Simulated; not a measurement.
# GeN: properties of a relaxed candidate

This session takes a relaxed cell of GeN and sets out to see whether it has a gap, which orbitals make up the states near it and how charge is shared, tighten the relaxation, compute its phonons and get its elastic tensor.

Program: an electronic-structure code. Level of theory: DFT PBE, scalar-relativistic, plane waves, PAW. These are calculated values, not measurements.

1 further run of the same task is left out (set aside as unsound or not needed).

## Step 1: Starting point

The structure is orthorhombic, space group Imm2 (No. 44). Conventional cell: a = 3.095 Å, b = 7.658 Å, c = 5.141 Å, α = 90.00°, β = 90.00°, γ = 90.00°. Ge (site symmetry m) is surrounded by 3 N at 1.87 to 1.88 Å. N (site symmetry m) has 3 Ge at 1.87 to 1.88 Å as nearest neighbours.

Coordinates:

```
CELL_PARAMETERS angstrom
-1.54757 3.82891 2.57040
1.54757 -3.82891 2.57040
1.54757 3.82891 -2.57040
ATOMIC_POSITIONS crystal
Ge 0.27078 0.60614 0.66465
Ge 0.94149 0.60614 0.33535
N 0.01115 0.26258 0.74857
N 0.51401 0.26258 0.25143
```

It is the end of an earlier relaxation with the same method, from a generated guess; it is a trial structure. At a tolerance of 0.02 Å it has space group Imm2 (No. 44); it has 15.23 Å³/atom, an uncorrected energy of +0.08 eV/atom over the elements.

## Step 2: Bands, states and charges

input.yaml

```yaml
crystal:
  lattice:
    - [-1.5475668, 3.8289124, 2.5704006]
    - [1.5475668, -3.8289124, 2.5704006]
    - [1.5475668, 3.8289124, -2.5704006]
  atoms:
    - { symbol: Ge, position: [0.270784, 0.606138, 0.664646] }
    - { symbol: Ge, position: [0.941492, 0.606138, 0.335354] }
    - { symbol: "N", position: [0.01115, 0.2625785, 0.7485715] }
    - { symbol: "N", position: [0.514007, 0.2625785, 0.2514285] }
basis:
  ecutwfc: 420
kpoints:
  mp_grid: { grid: [10, 10, 10] }
  band_path:
    path:
      - [[0.0, 0.0, 0.0], [0.5, -0.5, 0.5], [0.29084021, -0.29084021, 0.70915979]]
      - [[-0.29084021, 0.29084021, 0.29084021], [0.0, 0.0, 0.0], [0.36266546, 0.36266546, -0.36266546]]
      - [[0.63733454, -0.36266546, 0.36266546], [0.5, -0.5, 0.5]]
      - [[0.0, 0.0, 0.0], [0.0, 0.5, 0.0], [0.25, 0.25, 0.25], [0.5, 0.0, 0.0], [0.0, 0.0, 0.0], [0.0, 0.0, 0.5], [0.25, 0.25, 0.25]]
    npoints: 14
hamiltonian:
  xc: pbe
scf:
  occupations: { method: gaussian, width: 0.02 }
  n_extra_bands: 10
output:
  forces: true
  stress: true
  eigenvalues: true
  populations: true
  dos: { projected: true, de: 0.02, nscf_kmesh: { grid: [15, 15, 15] } }
  bader: true
  write_density: true
  write_potential: true
  elf: true
  volumetric_format: npy
```

Started as:

```bash
$ dft run input.yaml --threads 1 --pin off --max-ram 3072MiB --backend cpu --events-out ev --progress --plain --runs-dir out
```

Log:

```text
Warning: RAYON_NUM_THREADS=1 ignored (pool sized by the plan → 1); use --threads N
scf.n_extra_bands = 10 over 19 filled bands (N_el = 38.0): the run solves 29 bands
Engine: dft, aarch64-unknown-linux-gnu
Pseudopotentials: kind: paw
Pseudopotential: Ge, paw, valence charge 14, recommended cutoff 420 eV (normal), Ge.paw
Pseudopotential: N, paw, valence charge 5, recommended cutoff 420 eV (normal), N.paw
Functional definition: PBE
  parameter kappa = 0.804
  parameter beta = 0.06672455060314922
  exchange = pbe_x(kappa = kappa, mu = beta*pi^2/3)
  correlation = pbe_c(beta = beta)
Crystal: 4 atoms, lattice volume = 60.924 Å³
Basis set: ecut = 420 eV, 1189 PW (Γ), exchange–correlation on 72×72×72 points (8 copies of the dense FFT grid, shifted against one another)
Bands: 29, of which v1, the nominal top of the filled ones, is band 19 counted from 1 (18 counted from 0)
Symmetry: 4 space group operations
Space group: Imm2 (ITA 44), of the structure as read, at distance tolerance 3.9e-5 Å
k-points: 171 of 1000 (time reversal used)
Non-local potential: Ge, projectors of the file, l = 0: 2, l = 1: 2, l = 2: 3, l = 3: 1
Non-local potential: N, projectors of the file, l = 0: 2, l = 1: 2, l = 2: 1
PAW form: soft (Blöchl's): semilocal exchange-correlation on the pseudo side does not see the compensation charge
PAW one-centre angular grid: Ge, 590 points (default); XC on 64 Gauss nodes
PAW one-centre angular grid: N, 110 points (default); XC on 64 Gauss nodes
Initial density: superposition of atomic densities (neutral atoms: chi_scale 0, normalization atom), corrected by the library's trained network
Initial wavefunctions: pseudopotential atomic-orbital guess
Functional: x = pbe(κ = 0.804, μ = 0.2195149727645171), c = pbe(β = 0.06672455060314922)
SCF iter   1: F=—  HF=-9357.653552 eV  |F-HF|=—  |Δ(HF+E_count)|=         —  Δρ=4.94e-3  dr2=9.78e-3  ethr=1.77e-3  ⟨swp⟩=6.1  Hψ=22585  notcnv=0  defer=15
preconditioner: auto → none  [insulator: Δε(μ)=0.682 eV  Ē_g=24.119 eV  σ=0.020 eV  W_gap=1.00  n_scr=16 (ndim 8)  ℏωp=29.3 eV  f_vac=0.145  D(μ)=0.00/eV (n_scr^D=0)  ε∞_Penn≈2.5]
SCF iter   2: F=—  HF=-9357.651215 eV  |F-HF|=—  |Δ(HF+E_count)|=   2.34e-3  Δρ=2.46e-3  dr2=2.17e-3  ethr=2.57e-5  ⟨swp⟩=2.8  Hψ=10511  notcnv=0  defer=451
SCF iter   3: F=—  HF=-9357.650959 eV  |F-HF|=—  |Δ(HF+E_count)|=   2.56e-4  Δρ=1.10e-3  dr2=3.57e-4  ethr=5.71e-6  ⟨swp⟩=2.0  Hψ=6966  notcnv=0  defer=451
SCF iter   4: F=—  HF=-9357.651051 eV  |F-HF|=—  |Δ(HF+E_count)|=   9.20e-5  Δρ=4.12e-4  dr2=4.62e-5  ethr=9.38e-7  ⟨swp⟩=2.9  Hψ=7716  notcnv=0  defer=451
SCF iter   5: F=—  HF=-9357.651072 eV  |F-HF|=—  |Δ(HF+E_count)|=   2.05e-5  Δρ=1.16e-4  dr2=3.80e-6  ethr=1.22e-7  ⟨swp⟩=2.0  Hψ=7359  notcnv=0  defer=451
SCF iter   6: F=-9357.651075 eV  HF=-9357.651075 eV  |F-HF|=1.82e-7  |Δ(HF+E_count)|=   3.18e-6  Δρ=1.57e-5  dr2=8.49e-8  ethr=2.63e-10  ⟨swp⟩=11.5  Hψ=34254  notcnv=0
SCF 1 converged in 6 iterations: F = -9357.651075 eV  dr2 = 8.49e-8
NSCF: frozen V_eff on 158 k-points
NSCF: frozen V_eff on 512 k-points
SCF converged after 6 iterations
Free energy (F): -9357.651075 eV
Harris-Foulkes:  -9357.651075 eV  (|F-HF|=1.82e-7)
Internal energy: -9357.651075 eV  (E = F + TS)
E sigma→0 (E₀):  -9357.651075 eV
Fermi energy:    8.378368 eV
--- Per-component energies (eV) ---
  E_band       = -327.384174
  E_kinetic    = 483.993814
  E_local      = -5732.096532  (includes V_loc(G=0)·N_el)
  E_nonlocal   = 935.111959
  E_hartree    = 2469.993995
  E_xc         = -269.733691
  E_vxc        = -280.169745  (∫ρ·V_xc dr)
  E_paw        = -4300.533137  (= ΣΔE_a)
  E_vpaw       = -674.209535  (= ΣTr[D̂ρ^β])
  E_aug_tail   = 0.000706  (compensation charges beyond the density's cutoff)
  E_ewald      = -2944.388190
  E_smearing   = -0.000000  (= −TS)
  E_closure    = 0.000000  (closes the sum)
  Σ components = -9357.651075   (vs F -9357.651075, Δ=0.00e0)
--- Forces (eV/Å), atoms counted from 1 ---
  atom   1  Ge    -0.00000000    -0.00090087    -0.00158279
  atom   2  Ge     0.00000000     0.00090087    -0.00158279
  atom   3  N      0.00000000     0.00203235     0.00160826
  atom   4  N      0.00000000    -0.00203235     0.00160826
  max |Σ_I F_I| component: 5.09e-5 eV/Å
--- Stress (GPa, compression-positive) ---
       -0.010579      -0.000000      -0.000000
       -0.000000       0.049169       0.000000
       -0.000000       0.000000       0.011853
  P = ⅓ Tr σ = 0.0168 GPa (0.168 kbar)
--- Band table (eV; the first three rows and the last of 171) ---
  k-point 0: bands = ["-17.1468", "-17.1100", "-17.0635", "-17.0570", "-17.0007", "-16.9748", "-16.9534", "-16.9451", "-16.9022", "-16.8797", "-9.5474", "-6.6856", "-1.4771", "1.8830", "3.6683", "3.9215", "4.3043", "5.2086", "6.7623", "10.8231", "10.9063", "12.2222", "13.7509", "14.5685", "15.0863", "18.6554", "18.8854", "20.6125", "20.9399"]
  k-point 1: bands = ["-17.1429", "-17.1016", "-17.0733", "-17.0497", "-17.0028", "-16.9763", "-16.9552", "-16.9415", "-16.9047", "-16.8779", "-9.4226", "-6.6311", "-1.4548", "1.8961", "3.1239", "3.8143", "4.4061", "4.8617", "6.6897", "11.2387", "11.4898", "12.1107", "13.1877", "14.9543", "15.3658", "18.3742", "19.1387", "19.7261", "20.5626"]
  k-point 2: bands = ["-17.1358", "-17.1020", "-17.0651", "-17.0436", "-17.0049", "-16.9787", "-16.9614", "-16.9333", "-16.9091", "-16.8734", "-9.0567", "-6.4988", "-1.4190", "1.7032", "2.0698", "3.4571", "4.0398", "5.0852", "6.5328", "10.8747", "12.3942", "12.5864", "13.5989", "14.9088", "16.1631", "17.6774", "18.1173", "19.5938", "19.8697"]
  k-point 170: bands = ["-17.1727", "-17.0785", "-17.0575", "-17.0442", "-17.0337", "-16.9917", "-16.9414", "-16.9178", "-16.8994", "-16.8961", "-9.1818", "-6.8988", "-2.9432", "1.8749", "3.4659", "4.4395", "5.3288", "6.8869", "8.0472", "8.7096", "10.2144", "13.3760", "14.3824", "15.8781", "15.8830", "16.5682", "16.9971", "19.8164", "21.4785"]
--- Löwdin populations: 4 sites ---
  site symbol       q [e]
     0     Ge     13.0831
     1     Ge     13.0831
     2      N      5.8387
     3      N      5.8387
  spilling = 0.004117 (of n_electrons = 38.000000)
--- Bader charges: 4 sites ---
  site symbol  charge [e]  shift [e]
     0     Ge      1.5254     0.0147
     1     Ge      1.5254     0.0147
     2      N     -1.5254     0.0147
     3      N     -1.5254     0.0147
  estimated error of the sums over rays = 3.7e-4 e
```

It took 2.6 min on 1 thread of Arm Neoverse V1, shared host; peak memory 0.72 GiB.

By site:

```csv
atom,Löwdin electrons,Bader charge (e),Bader volume (Å³)
Ge1,13.08,+1.53,13.3
Ge2,13.08,+1.53,13.3
N3,5.84,-1.53,17.2
N4,5.84,-1.53,17.2
```

The Löwdin counts miss 0.16 of the 38 electrons, which the atomic orbitals do not span, so they are no charges.

bands.tsv at the labelled points (eV, zero at the valence-band top; the bands nearest the gap):

```
point  band 16  band 17  band 18  band 19  band 20  band 21  band 22  band 23
    Γ    -4.18    -3.80    -2.90    -1.34     2.72     2.80     4.12     5.65
    X    -3.66    -2.77    -1.22    -0.06     0.61     2.11     5.27     6.28
   F0    -5.43    -4.19    -1.65    -1.39     2.89     3.46     5.71     6.00
   Σ0    -5.43    -4.19    -1.65    -1.39     2.89     3.46     5.71     6.00
    Γ    -4.18    -3.80    -2.90    -1.34     2.72     2.80     4.12     5.65
   Λ0    -4.39    -3.13    -1.99    -0.70     1.88     2.48     5.52     5.86
   G0    -4.39    -3.13    -1.99    -0.70     1.88     2.48     5.52     5.86
    X    -3.66    -2.77    -1.22    -0.06     0.61     2.11     5.27     6.28
    Γ    -4.18    -3.80    -2.90    -1.34     2.72     2.80     4.12     5.65
    R    -4.66    -3.95    -2.07    -1.71     2.25     2.27     4.62     5.78
    W    -4.97    -3.78    -2.10    -1.61     0.87     3.56     5.05     5.51
    S    -3.86    -3.71    -3.34    -0.95     2.19     3.58     5.27     5.78
    Γ    -4.18    -3.80    -2.90    -1.34     2.72     2.80     4.12     5.65
    T    -6.37    -3.47    -2.44    -1.59     2.64     3.65     4.52     7.15
    W    -4.97    -3.78    -2.10    -1.61     0.87     3.56     5.05     5.51
```

Highest filled and lowest empty level along the path:

```
distance (1/Å)  highest filled (eV)  lowest empty (eV)
          0.00                -1.34               2.72
          0.23                -1.28               2.39
          0.47                -1.06               1.68
          0.70                -0.39               0.89
          0.94                -0.02               0.80
          1.18                -0.06               1.72
          1.43                -0.51               2.67
          1.67                -1.39               2.89
          1.92                -2.14               1.87
          2.26                -1.84               1.91
          2.60                -1.46               3.25
          2.91                -1.39               2.74
          3.17                -2.09               3.00
          3.42                -1.81               3.00
          3.67                -0.91               2.21
          3.79                -0.54               1.63
          3.88                -0.29               1.15
          3.98                -0.12               0.76
          4.07                -0.06               0.61
          4.33                -1.55               3.20
          4.67                -1.78               2.36
          5.00                -1.95               2.08
          5.29                -1.71               2.12
          5.40                -1.69               1.56
          5.52                -1.64               1.11
          5.64                -1.61               0.88
          5.89                -1.52               1.21
          6.18                -1.15               2.47
          6.47                -0.95               2.60
          6.74                -0.98               2.21
          6.95                -1.65               2.46
          7.16                -1.75               2.66
          7.37                -1.36               2.73
          7.65                -1.42               3.17
          7.97                -1.65               2.41
          8.28                -1.89               2.27
          8.56                -1.59               2.60
          8.73                -1.65               1.98
          8.91                -1.67               1.29
          9.08                -1.61               0.89
```

States per cell in windows of 1 eV, from dos.tsv and pdos.tsv (zero at the valence-band top):

```
from  to  total  Ge 4s  Ge 4p  N 2s  N 2p
  -8  -7   0.56   0.13   0.10  0.06  0.26
  -7  -6   1.40   0.14   0.46  0.08  0.72
  -6  -5   1.58   0.05   0.51  0.03  0.98
  -5  -4   2.22   0.04   0.64  0.03  1.49
  -4  -3   1.72   0.05   0.59  0.02  1.04
  -3  -2   1.40   0.04   0.18  0.03  1.13
  -2  -1   2.07   0.08   0.21  0.05  1.68
  -1   0   0.36   0.03   0.06  0.01  0.24
   0   1   0.01   0.00   0.00  0.00  0.00
   1   2   0.53   0.12   0.21  0.09  0.07
   2   3   1.49   0.33   0.60  0.23  0.23
   3   4   1.56   0.31   0.63  0.18  0.31
   4   5   1.19   0.19   0.53  0.09  0.24
   5   6   1.97   0.20   1.04  0.11  0.35
```

A further 27 or so states lie below the table's range.

Axes a, b and c in the maps are those of this run's conventional cell (a, b, c = 3.095, 7.658, 5.141 Å).

Density in a lattice plane of the grid's cell (edges 7.66 and 5.14 Å, at 0.000 of the third edge), which holds Ge and N.

Values in e/Å³, 8 rows by 12 columns:
```
 0.02  0.03  0.05  0.09  0.10  0.06  0.04  0.06  0.10  0.09  0.05  0.02
 0.01  0.02  0.08  0.34  1.03  0.39  0.22  0.39  1.03  0.34  0.09  0.02
 0.01  0.02  0.11  1.29 43.45  2.23  0.49  2.21 43.59  1.34  0.11  0.02
 0.01  0.03  0.15  0.64  3.03  0.70  0.32  0.69  3.03  0.67  0.15  0.03
 0.02  0.08  0.60  1.94  0.84  0.18  0.08  0.18  0.84  1.94  0.60  0.08
 0.04  0.14  1.35  3.58  1.49  0.13  0.03  0.12  1.49  3.60  1.35  0.14
 0.06  0.12  0.46  1.11  0.43  0.06  0.01  0.06  0.43  1.11  0.46  0.12
 0.04  0.06  0.10  0.12  0.07  0.02  0.01  0.02  0.07  0.11  0.10  0.06
```
Columns run along the first of these edges and rows up along the second, over one cell in 12 and 8 even steps from the bottom left corner. Atoms in the plane (fractional): Ge at (0.66, 0.61), Ge at (0.34, 0.61), N at (0.75, 0.26), N at (0.25, 0.26).

ELF in the same plane.

Ten even steps from ' ' (0.00) to '@' (0.88):
```
                                                
              ......::::..::::......            
          ..::::::----++++++----::::::..        
        ..::::::..::==**%%**==::..::::::..      
        ..::::      --**@@##--      ::::..      
        ..::::      --##@@##--      ::::..      
      ..------::..::==**@@**==::..::------..    
    ::++##%%%%##++----==++==----++##%%%%##++::  
    --##@@@@%%@@%%**::......--**%%@@%%@@@@##--  
    --##@@**..**@@%%==      ==%%@@**..**@@##--  
    ::**%%**--##@@@@++..  ..++@@@@##--**%%**::  
    ..--**##%%@@@@%%++      ++%%@@@@%%##**--..  
      ..--++******==..      ..==******++--..    
          ......                  ......        
```
Columns run along the first of these edges and rows up along the second, over one cell in 24 and 14 even steps from the bottom left corner. Atoms in the plane (fractional): Ge at (0.66, 0.61), Ge at (0.34, 0.61), N at (0.75, 0.26), N at (0.25, 0.26).

Both are smooth fields of the valence electrons: close to the nuclei they are not physical.

Outside the cores ELF peaks at 0.89 beside N, off the lines to its neighbours, 0.7 Å from N; 0.86 on the Ge–Ge line, 1.3 Å from Ge; 0.84 on the N–Ge line, 0.7 Å from N.

(Part 1 of 3 ends here.)
